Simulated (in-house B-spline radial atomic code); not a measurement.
# Pr²¹⁺: a test of the number of damped steps

Aim: see how the result and the number of iterations for Pr²¹⁺ depend on the number of damped steps.

Method: Dirac-Coulomb PBE, spherical fractional occupations, Fermi nucleus, basis-set limit. Code: in-house B-spline radial atomic code version 1.

### Step 1. What is computed

- element: praseodymium (Z = 59)
- charge: +21
- electrons: 38
- configuration: [Kr] 4d2
- Hamiltonian: Dirac-Coulomb
- nucleus: Fermi, rms radius 4.892 fm

The outer shells:

[Kr] 4d2
```
[Kr] core
4d [↑ ][↑ ][  ][  ][  ]
```

The boxes only draw the filling; these runs are spin-restricted and spherical.

A run counts as converged when the orbital gradient is under the tolerance times 59 hartree (or under the basis's noise floor) and the energy moved by less than 1e-8 hartree times the root of its size. Energy differences under 3e-05 hartree are noise.

The run's settings:

```ini
Z = 59
electrons = 38.0
configuration = [Kr] 4d2
hamiltonian = dirac
method = pbe,pbe
spin_polarised = False
nucleus = fermi
rms_radius = 4.8919
mass_number = 141
atomic_mass = 140.907659604
speed_of_light = 137.035999084
knot_spacing = 0.22
spline_order = 8
gauss_points = 12
box_radius = 2.76
max_iterations = 70
damping = 0.5
damped_steps = 3
diis_vectors = 10
tolerance = 1e-08
start = Thomas-Fermi
```

The reference is known from an earlier run: -9057.552163 hartree in all. Up to eight levels, counted from the top:

```tsv
orbital	occupation	energy (eV)	<r> (bohr)
3p3/2	4	-1763.79	0.2717
3d3/2	4	-1494.47	0.2424
3d5/2	6	-1473.36	0.2461
4s1/2	2	-798.28	0.5808
4p1/2	2	-737.01	0.5871
4p3/2	4	-711.43	0.6069
4d3/2	0.8	-609.54	0.6155
4d5/2	1.2	-604.34	0.6212
```

### Step 2. Number of damped steps 0

Settings: those of step 1 with these lines changed.

```diff
@@ -17,3 +17,3 @@
 damping = 0.5
-damped_steps = 3
+damped_steps = 0
 diis_vectors = 10
```

Command:

```
python run_scf.py task.json out
```

The settings of every run stand in task.json; they run in order.

Results of the run (chosen fields of its result record, rounded):

```text
{
  "status": "converged",
  "scf [iteration, energy, orbital gradient]": [
    [1, -9005.31445574, 3.49],
    [2, -9051.67984307, 1.15],
    [3, -9057.54982832, 0.0398],
    [4, -9057.55213991, 0.00176],
    [5, -9057.5521632, 7.85e-05],
    [6, -9057.55216323, 3.3e-06],
    [7, -9057.55216323, 5.02e-08]
  ],
  "energy [hartree]": {"total": -9057.55216323, "kinetic": 9756.41087296, "nuclear": -21274.9478103, "coulomb": 2656.27376545, "xc": -195.288991333},
  "orbitals [hartree, bohr; first row names the columns]": [
    ["name", "occ", "eps", "<r>"],
    ["1s1/2", 2.0, -1556.87, 0.024095],
    ["2s1/2", 2.0, -268.52737, 0.10252],
    ["2p1/2", 2.0, -255.02667, 0.086001],
    ["2p3/2", 4.0, -237.29098, 0.092295],
    ["3s1/2", 2.0, -74.103518, 0.27028],
    ["3p1/2", 2.0, -68.387989, 0.25976],
    ["3p3/2", 4.0, -64.81801, 0.27172],
    ["3d3/2", 4.0, -54.920851, 0.24238],
    ["3d5/2", 6.0, -54.145005, 0.24611],
    ["4s1/2", 2.0, -29.336274, 0.58075],
    ["4p1/2", 2.0, -27.084776, 0.58708],
    ["4p3/2", 4.0, -26.144739, 0.60687],
    ["4d3/2", 0.8, -22.400028, 0.61548],
    ["4d5/2", 1.2, -22.209241, 0.62125]
  ],
  "sum_r [bohr^k]": {"-1": 360.5996, "1": 11.38856, "2": 5.530805},
  "energy_minus_base [hartree]": 1.09139364e-11
}
```

Wall time 0.31 s (1 thread, shared host).

energy_minus_base is the energy less that of the reference run.

### Step 3. Number of damped steps 1

Settings: those of step 2 with these lines changed.

```diff
@@ -17,3 +17,3 @@
 damping = 0.5
-damped_steps = 0
+damped_steps = 1
 diis_vectors = 10
```

Results of the run:

```text
{
  "status": "converged",
  "scf [iteration, energy, orbital gradient]": [
    [1, -9005.31445574, 3.49],
    [2, -9051.67984307, 1.15],
    [3, -9056.83189481, 0.401],
    [4, -9057.55215398, 0.00195],
    [5, -9057.55216291, 0.000223],
    [6, -9057.55216323, 7.5e-06],
    [7, -9057.55216323, 6.62e-08]
  ],
  "energy [hartree]": {"total": -9057.55216323, "kinetic": 9756.41088417, "nuclear": -21274.9478259, "coulomb": 2656.27377008, "xc": -195.288991569},
  "orbitals [hartree, bohr; first row names the columns]": [
    ["name", "occ", "eps", "<r>"],
    ["1s1/2", 2.0, -1556.87, 0.024095],
    ["2s1/2", 2.0, -268.52737, 0.10252],
    ["2p1/2", 2.0, -255.02667, 0.086001],
    ["2p3/2", 4.0, -237.29098, 0.092295],
    ["3s1/2", 2.0, -74.103518, 0.27028],
    ["3p1/2", 2.0, -68.387989, 0.25976],
    ["3p3/2", 4.0, -64.81801, 0.27172],
    ["3d3/2", 4.0, -54.920851, 0.24238],
    ["3d5/2", 6.0, -54.145005, 0.24611],
    ["4s1/2", 2.0, -29.336274, 0.58075],
    ["4p1/2", 2.0, -27.084776, 0.58708],
    ["4p3/2", 4.0, -26.144739, 0.60687],
    ["4d3/2", 0.8, -22.400028, 0.61548],
    ["4d5/2", 1.2, -22.209241, 0.62125]
  ],
  "sum_r [bohr^k]": {"-1": 360.5996, "1": 11.38856, "2": 5.530804},
  "energy_minus_base [hartree]": 1.27329258e-11
}
```

Run time: 0.27 s. Hardware: 1 thread, shared host.

### Step 4. Number of damped steps 8

Settings: those of step 3 with these lines changed.

```diff
@@ -17,3 +17,3 @@
 damping = 0.5
-damped_steps = 1
+damped_steps = 8
 diis_vectors = 10
```

Results of the run:

```text
{
  "status": "converged",
  "scf [iteration, energy, orbital gradient]": [
    [1, -9005.31445574, 3.49],
    [2, -9051.67984307, 1.15],
    [3, -9056.86556442, 0.386],
    [4, -9057.47600201, 0.126],
    [5, -9057.54378292, 0.0411],
    [6, -9057.55122292, 0.0137],
    [7, -9057.55205278, 0.00485],
    [8, -9057.55214922, 0.00189],
    [9, -9057.55216125, 0.000813],
    [10, -9057.5521631, 0.000148],
    [11, -9057.55216323, 3.28e-05],
    [12, -9057.55216323, 4.44e-07]
  ],
  "energy [hartree]": {"total": -9057.55216323, "kinetic": 9756.41095351, "nuclear": -21274.9479307, "coulomb": 2656.27380726, "xc": -195.288993338},
  "orbitals [hartree, bohr; first row names the columns]": [
    ["name", "occ", "eps", "<r>"],
    ["1s1/2", 2.0, -1556.87, 0.024095],
    ["2s1/2", 2.0, -268.52736, 0.10252],
    ["2p1/2", 2.0, -255.02667, 0.086001],
    ["2p3/2", 4.0, -237.29098, 0.092295],
    ["3s1/2", 2.0, -74.103517, 0.27028],
    ["3p1/2", 2.0, -68.387988, 0.25976],
    ["3p3/2", 4.0, -64.818009, 0.27172],
    ["3d3/2", 4.0, -54.92085, 0.24238],
    ["3d5/2", 6.0, -54.145004, 0.24611],
    ["4s1/2", 2.0, -29.336274, 0.58075],
    ["4p1/2", 2.0, -27.084776, 0.58708],
    ["4p3/2", 4.0, -26.144738, 0.60687],
    ["4d3/2", 0.8, -22.400028, 0.61548],
    ["4d5/2", 1.2, -22.209241, 0.62125]
  ],
  "sum_r [bohr^k]": {"-1": 360.5996, "1": 11.38856, "2": 5.530804},
  "energy_minus_base [hartree]": 1.09139364e-11
}
```

Wall time 0.42 s (1 thread, shared host).

### Step 5. Number of damped steps 30

Settings: those of step 4 with these lines changed.

```diff
@@ -17,3 +17,3 @@
 damping = 0.5
-damped_steps = 8
+damped_steps = 30
 diis_vectors = 10
```

Results of the run:

```text
{
  "status": "converged",
  "scf [iteration, energy, orbital gradient]": [
    [1, -9005.31445574, 3.49],
    [2, -9051.67984307, 1.15],
    [3, -9056.86556442, 0.386],
    [4, -9057.47600201, 0.126],
    [5, -9057.54378292, 0.0411],
    [6, -9057.55122292, 0.0137],
    [7, -9057.55205278, 0.00485],
    [8, -9057.55214922, 0.00189],
    [9, -9057.55216125, 0.000813],
    [10, -9057.55216292, 0.000376],
    [11, -9057.55216317, 0.000179],
    [12, -9057.55216322, 8.64e-05],
    [13, -9057.55216323, 4.21e-05],
    [14, -9057.55216323, 2.06e-05],
    [15, -9057.55216323, 1.02e-05],
    [16, -9057.55216323, 5.02e-06],
    [17, -9057.55216323, 2.48e-06],
    [18, -9057.55216323, 1.22e-06],
    [19, -9057.55216323, 5.99e-07],
    [20, -9057.55216323, 3.01e-07]
  ],
  "energy [hartree]": {"total": -9057.55216323, "kinetic": 9756.41086672, "nuclear": -21274.9478063, "coulomb": 2656.27376777, "xc": -195.288991371},
  "orbitals [hartree, bohr; first row names the columns]": [
    ["name", "occ", "eps", "<r>"],
    ["1s1/2", 2.0, -1556.87, 0.024095],
    ["2s1/2", 2.0, -268.52737, 0.10252],
    ["2p1/2", 2.0, -255.02667, 0.086001],
    ["2p3/2", 4.0, -237.29098, 0.092295],
    ["3s1/2", 2.0, -74.103518, 0.27028],
    ["3p1/2", 2.0, -68.387989, 0.25976],
    ["3p3/2", 4.0, -64.81801, 0.27172],
    ["3d3/2", 4.0, -54.920851, 0.24238],
    ["3d5/2", 6.0, -54.145005, 0.24611],
    ["4s1/2", 2.0, -29.336274, 0.58075],
    ["4p1/2", 2.0, -27.084776, 0.58708],
    ["4p3/2", 4.0, -26.144739, 0.60687],
    ["4d3/2", 0.8, -22.400028, 0.61548],
    ["4d5/2", 1.2, -22.209241, 0.62125]
  ],
  "sum_r [bohr^k]": {"-1": 360.5996, "1": 11.38856, "2": 5.530805},
  "energy_minus_base [hartree]": 9.09494702e-12
}
```

Run time: 0.53 s. Hardware: 1 thread, shared host.

### Step 6. Results

| run | outcome | iterations | energy less the reference (hartree) |
| --- | --- | --- | --- |
| reference | converged | 9 | 0 |
| number of damped steps 0 | converged | 7 | below noise |
| number of damped steps 1 | converged | 7 | below noise |
| number of damped steps 8 | converged | 12 | below noise |
| number of damped steps 30 | converged | 20 | below noise |

Of 4 changed inputs, 4 gave the reference energy within 3e-05 hartree. Among the runs that reach the reference energy the iterations number 7 to 20, against 9: this setting changes the number of steps, not the answer. No value tried here spoils the result.
